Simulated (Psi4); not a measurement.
# wB97M-V/6-31G(d) (spherical functions) run of GaH2O2F (SMILES [OH][Ga]([OH])[F])

Aim: the vertical singlet–triplet gap of GaH2O2F at wB97M-V/6-31G* (spherical functions), from 2 runs. 

The results are computed with Psi4 1.11.

3 further runs of the same task are left out: 3 that didn't finish. Runs told in other sessions of the task aren't counted.

### Step 1. The structure to begin with

The species is GaH2O2F (6 atoms), meant as a singlet with charge 0. As SMILES, `[OH][Ga]([OH])[F]`. Geometry: relaxed at PBE0-D4/def2-TZVP. This is one conformer, not always the lowest.

Bond lengths: O1–Ga2 1.769 Å, Ga2–O3 1.762 Å, Ga2–F4 1.743 Å, O1–H5 0.960 Å, O3–H6 0.960 Å. Angles: O1–Ga2–O3 123.2°, O1–Ga2–F4 118.9°, O3–Ga2–F4 117.8°, Ga2–O1–H5 113.2°, Ga2–O3–H6 112.9°.

### Step 2. A single-point energy at wB97M-V/6-31G(d) (spherical functions)

File calc.inp:

```
memory 2200 MB

molecule geom {
  0 1
  O
  Ga 1 1.76892
  O 2 1.762072 1 123.2351
  F 2 1.742668 3 117.83571 1 -179.98927
  H 1 0.960447 2 113.20602 4 0.05324
  H 3 0.960499 2 112.92419 4 -179.9743
  units angstrom
  symmetry c1
  no_reorient
  no_com
}

set {
  reference            rks
  puream               true
  e_convergence        1e-09
  d_convergence        1e-08
  scf_type             pk
  dft_radial_points    99
  dft_spherical_points 590
}

energy('wb97m-v/6-31G*')
```

Run with:

```console
psi4 calc.inp calc.out -n 1
```

calc.out:

```text
[...]
  Running in c1 symmetry.
[...]
  Nuclear repulsion =  297.914345323238706
[...]
  Multiplicity = 1
[...]
  Nalpha       = 29
  Nbeta        = 29
[...]
    Number of basis functions: 78
[...]
   @RKS iter   1: -2174.29528162265524   -2.37739e+00   3.68555e-02 ADIIS/DIIS
[...]
   @RKS iter  13: -2175.97422739008925   -1.45519e-11   9.16179e-09 DIIS
[...]
    Orbital Energies [Eh]
    ---------------------
    Doubly Occupied:
       1A   -373.166972     2A    -46.252640     3A    -40.898437
       4A    -40.893066     5A    -40.892517     6A    -24.875873
       7A    -19.361537     8A    -19.361490     9A     -5.730912
      10A     -3.985361    11A     -3.975860    12A     -3.974681
      13A     -1.263953    14A     -1.131818    15A     -1.124097
      16A     -0.988450    17A     -0.987732    18A     -0.984927
      19A     -0.975763    20A     -0.973928    21A     -0.633262
      22A     -0.597109    23A     -0.543745    24A     -0.497773
      25A     -0.493262    26A     -0.468366    27A     -0.443741
      28A     -0.443244    29A     -0.422180
[...]
  @RKS Final Energy: -2175.97422739008925
   => Energetics <=
    Nuclear Repulsion Energy =            297.9143453232387060
    One-Electron Energy =               -3625.2386659854128084
    Two-Electron Energy =                1231.6128986537394212
    DFT Exchange-Correlation Energy =     -80.5038976133524784
    Empirical Dispersion Energy =           0.0000000000000000
    VV10 Nonlocal Energy =                  0.2410922316977640
    Total Energy =                      -2175.9742273900897089
[...]
 Multipole Moments:
 ------------------------------------------------------------------------------------
     Multipole            Electronic (a.u.)      Nuclear  (a.u.)        Total (a.u.)
 ------------------------------------------------------------------------------------
 L = 1.  Multiply by 2.5417464519 to convert [e a0] to [Debye]
 Dipole X            :         -0.0006478            0.0011783            0.0005306
 Dipole Y            :          2.3348056           -2.5640136           -0.2292079
 Dipole Z            :          1.6125199           -2.3421604           -0.7296405
 Magnitude           :                                                    0.7647952
[...]
```

Wall time 63 s (1 thread of Intel Xeon 6975P-C (Granite Rapids), shared host); peak memory 1 GiB.

### Step 3. The triplet, same level

File input.dat:

```
memory 2.2 GB

molecule molecule1 {
  0 3
  O     -0.297200     1.351000    -0.574800
  Ga    -0.068200    -0.342400    -0.117600
  O      0.794400    -0.842300     1.335300
  F     -0.722600    -1.588800    -1.144800
  H     -0.788800     1.459000    -1.392800
  H      1.124200    -0.100400     1.848500
  units angstrom
  symmetry c1
  no_reorient
  no_com
}

set globals {
  basis 6-31G*
  reference uks
  puream true
  e_convergence 1e-09
  d_convergence 1e-08
  scf_type pk
  dft_radial_points 99
  dft_spherical_points 590
  maxiter 100
}

e, wfn = energy('wb97m-v', return_wfn=True)
```

Run with:

```console
psi4 input.dat output.dat -n 1
```

output.dat:

```text
[...]
  Running in c1 symmetry.
[...]
  Nuclear repulsion =  297.914371308642558
[...]
  Multiplicity = 3
[...]
  Nalpha       = 30
  Nbeta        = 28
[...]
    Number of basis functions: 78
[...]
   @UKS iter   1: -2173.92547384740192   -2.00759e+00   3.73845e-02 ADIIS/DIIS
[...]
   @UKS iter  28: -2175.74277057631252   -1.04592e-11   6.39190e-09 DIIS
[...]
   @S^2 Observed:                2.021997918E+00
[...]
    Orbital Energies [Eh]
    ---------------------
    Alpha Occupied:
       1A   -373.146972     2A    -46.234628     3A    -40.878288
       4A    -40.875786     5A    -40.874538     6A    -24.845011
       7A    -19.462807     8A    -19.437373     9A     -5.712919
      10A     -3.963934    11A     -3.960292    12A     -3.956602
      13A     -1.237923    14A     -1.222653    15A     -1.197882
      16A     -0.971186    17A     -0.970983    18A     -0.967485
      19A     -0.967204    20A     -0.962212    21A     -0.690851
      22A     -0.662443    23A     -0.567799    24A     -0.558344
      25A     -0.542796    26A     -0.524704    27A     -0.500498
      28A     -0.462327    29A     -0.459482    30A     -0.199130
    Alpha Virtual:
[...]
  @UKS Final Energy: -2175.74277057631252
   => Energetics <=
    Nuclear Repulsion Energy =            297.9143713086425578
    One-Electron Energy =               -3624.6343629318544117
    Two-Electron Energy =                1231.1747895493322176
    DFT Exchange-Correlation Energy =     -80.4376311599522467
    Empirical Dispersion Energy =           0.0000000000000000
    VV10 Nonlocal Energy =                  0.2400626575193289
    Total Energy =                      -2175.7427705763125232
  UHF NO Occupations:
  HONO-2 :   28  A 1.9905635
  HONO-1 :   29  A 1.0000000
[...]
 Multipole Moments:
 ------------------------------------------------------------------------------------
     Multipole            Electronic (a.u.)      Nuclear  (a.u.)        Total (a.u.)
 ------------------------------------------------------------------------------------
 L = 1.  Multiply by 2.5417464519 to convert [e a0] to [Debye]
 Dipole X            :          8.4346028           -8.1345151            0.3000877
 Dipole Y            :         37.8670128          -36.8220694            1.0449434
 Dipole Z            :         14.4523303          -14.0011698            0.4511605
 Magnitude           :                                                    1.1770748
[...]
```

Run time: 2.4 min. Hardware: 1 thread of Intel Xeon 6975P-C (Granite Rapids), shared host; peak memory 1 GiB.

### Step 4. Results

At wB97M-V/6-31G* (spherical functions):

| quantity | value |
| --- | --- |
| singlet: total energy | -2175.97423 Eh |
| singlet: dipole moment | 1.94 D |
| singlet: HOMO energy | -11.49 eV |
| singlet: LUMO energy | 0.49 eV |
| singlet: HOMO–LUMO gap | 11.98 eV |
| triplet: total energy | -2175.74277 Eh |
| triplet: dipole moment | 2.99 D |
| triplet: HOMO energy (highest over α and β) | -5.42 eV |
| triplet: ⟨S²⟩ | 2.022 |
| vertical energy of the triplet above the singlet | 6.298 eV |

In words: At this shape the triplet lies 6.30 eV (608 kJ/mol) above the singlet.
